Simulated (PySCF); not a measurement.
# SnCl2 (SMILES [Cl][Sn][Cl]) at B3LYP/STO-6G

What is the vertical singlet–triplet gap of SnCl2 at B3LYP/STO-6G? The job is set up through a Python script.

The calculation is run with PySCF 2.14.0.

16 further runs of the same task are left out: 6 that didn't finish, 10 set aside as unsound or not needed.

### Step 1. Starting point

SnCl2 has 3 atoms, charge 0, and is taken as a singlet. SMILES: `[Cl][Sn][Cl]`. Geometry: a GFN2-xTB relaxation, a rough one for these elements and not checked as a minimum.

Bond lengths: Sn1–Cl2 2.378 Å, Sn1–Cl3 2.377 Å. Angles: Cl2–Sn1–Cl3 99.5°.

### Step 2. The energy at B3LYP/STO-6G

run.py reads:

```python
# SnCl2
from pyscf import gto, dft

mol = gto.M(
    atom=[
    ('Sn', (0.004910, -0.007160, -1.023740)),
    ('Cl', (1.812600, -0.019020, 0.521020)),
    ('Cl', (-1.817510, 0.026180, 0.502720)),
],
    basis='sto-6g',
    verbose=3,
    max_memory=1860,
    charge=0,
)

myscf = dft.RKS(mol, xc='b3lyp')
myscf.conv_tol = 1e-10
myscf.grids.level = 5
myscf.kernel()
if not myscf.converged:
    myscf = myscf.newton().run(myscf.mo_coeff, myscf.mo_occ)

etot = myscf.e_tot
print('E(%s) = %.9f' % ('B3LYP', etot))
```

Started as:

```
$ OMP_NUM_THREADS=1 python run.py
```

The program printed:

```text
converged SCF energy = -6913.80974498042
E(B3LYP) = -6913.809744980
```

It took 6.9 s on 1 thread of Intel Xeon Platinum 8488C (Sapphire Rapids), shared host; peak memory 0.31 GiB.

### Step 3. The triplet at the same level

calc.py reads:

```python
from pyscf import gto, dft

mol = gto.Mole()
mol.atom = 'Sn 0.004910 -0.007160 -1.023740; Cl 1.812600 -0.019020 0.521020; Cl -1.817510 0.026180 0.502720'
mol.verbose = 4
mol.basis = 'sto-6g'
mol.spin = 2
mol.max_memory = 1860
mol.build()

mf = dft.UKS(mol)
mf.xc = 'b3lyp'
mf.grids.level = 5
mf.conv_tol = 1e-10
mf.kernel()
if not mf.converged:
    mf = mf.newton().run(mf.mo_coeff, mf.mo_occ)

e_tot = mf.e_tot
print('E = %.10f Eh' % e_tot)
```

Started as:

```
$ OMP_NUM_THREADS=1 python calc.py
```

The program printed:

```text
PySCF version 2.14.0

[INPUT] num. atoms = 3
[INPUT] num. electrons = 84
[INPUT] charge = 0
[INPUT] spin (= nelec alpha-beta = 2S) = 2
[INPUT] symmetry False subgroup None
[INPUT] Mole.unit = angstrom
[INPUT] Symbol           X                Y                Z      unit          X                Y                Z       unit  Magmom
[INPUT]  1 Sn     0.004910000000  -0.007160000000  -1.023740000000 AA    0.009278555272  -0.013530439052  -1.934588222762 Bohr   0.0
[INPUT]  2 Cl     1.812600000000  -0.019020000000   0.521020000000 AA    3.425317573387  -0.035942590889   0.984585105421 Bohr   0.0
[INPUT]  3 Cl    -1.817510000000   0.026180000000   0.502720000000 AA   -3.434596128658   0.049473029941   0.950003117341 Bohr   0.0

nuclear repulsion = 420.480071611674
number of shells = 21
number of NR pGTOs = 270
number of NR cGTOs = 45
basis = sto-6g
ecp = {}

[... 34 lines left out ...]
[... the frontier-level lines of each cycle are left out ...]
[... 5 lines left out ...]
[... 5 lines left out ...]
[... 5 lines left out ...]
[... 5 lines left out ...]
[... 5 lines left out ...]

cycle= 6 E= -6913.73993867635  delta_E= -2.77e-07  |g|= 2.96e-05  |ddm|= 0.00223


cycle= 7 E= -6913.73993867945  delta_E= -3.1e-09  |g|= 4.45e-06  |ddm|= 0.000241


cycle= 8 E= -6913.73993867944  delta_E= 5.46e-12  |g|= 2.53e-06  |ddm|= 2.61e-05


Extra cycle  E= -6913.73993867946  delta_E= -1.46e-11  |g|= 2e-06  |ddm|= 1.64e-05
converged SCF energy = -6913.73993867946  <S^2> = 2.0011535  2S+1 = 3.0007689
E = -6913.7399386795 Eh
```

It took 10 s on 1 thread of Intel Xeon Platinum 8488C (Sapphire Rapids), shared host; peak memory 0.33 GiB.

### Step 4. Results

Level: B3LYP/STO-6G.

| quantity | value |
| --- | --- |
| singlet: total energy | -6913.80974 Eh |
| singlet: dipole moment | 2.87 D |
| singlet: HOMO energy | -4.68 eV |
| singlet: LUMO energy | -0.98 eV |
| singlet: HOMO–LUMO gap | 3.70 eV |
| triplet: total energy | -6913.73994 Eh |
| triplet: dipole moment | 4.41 D |
| triplet: HOMO energy (highest over α and β) | -2.80 eV |
| triplet: ⟨S²⟩ | 2.001 |
| vertical energy of the triplet above the singlet | 1.900 eV |

**Reading.** At this shape the triplet lies 1.90 eV (183 kJ/mol) above the singlet. In a minimal basis such a difference can be off by several eV, whatever the method. Relativity is left out (singlet) although the molecule holds a heavy atom. Relativity is left out (triplet) although the molecule holds a heavy atom.
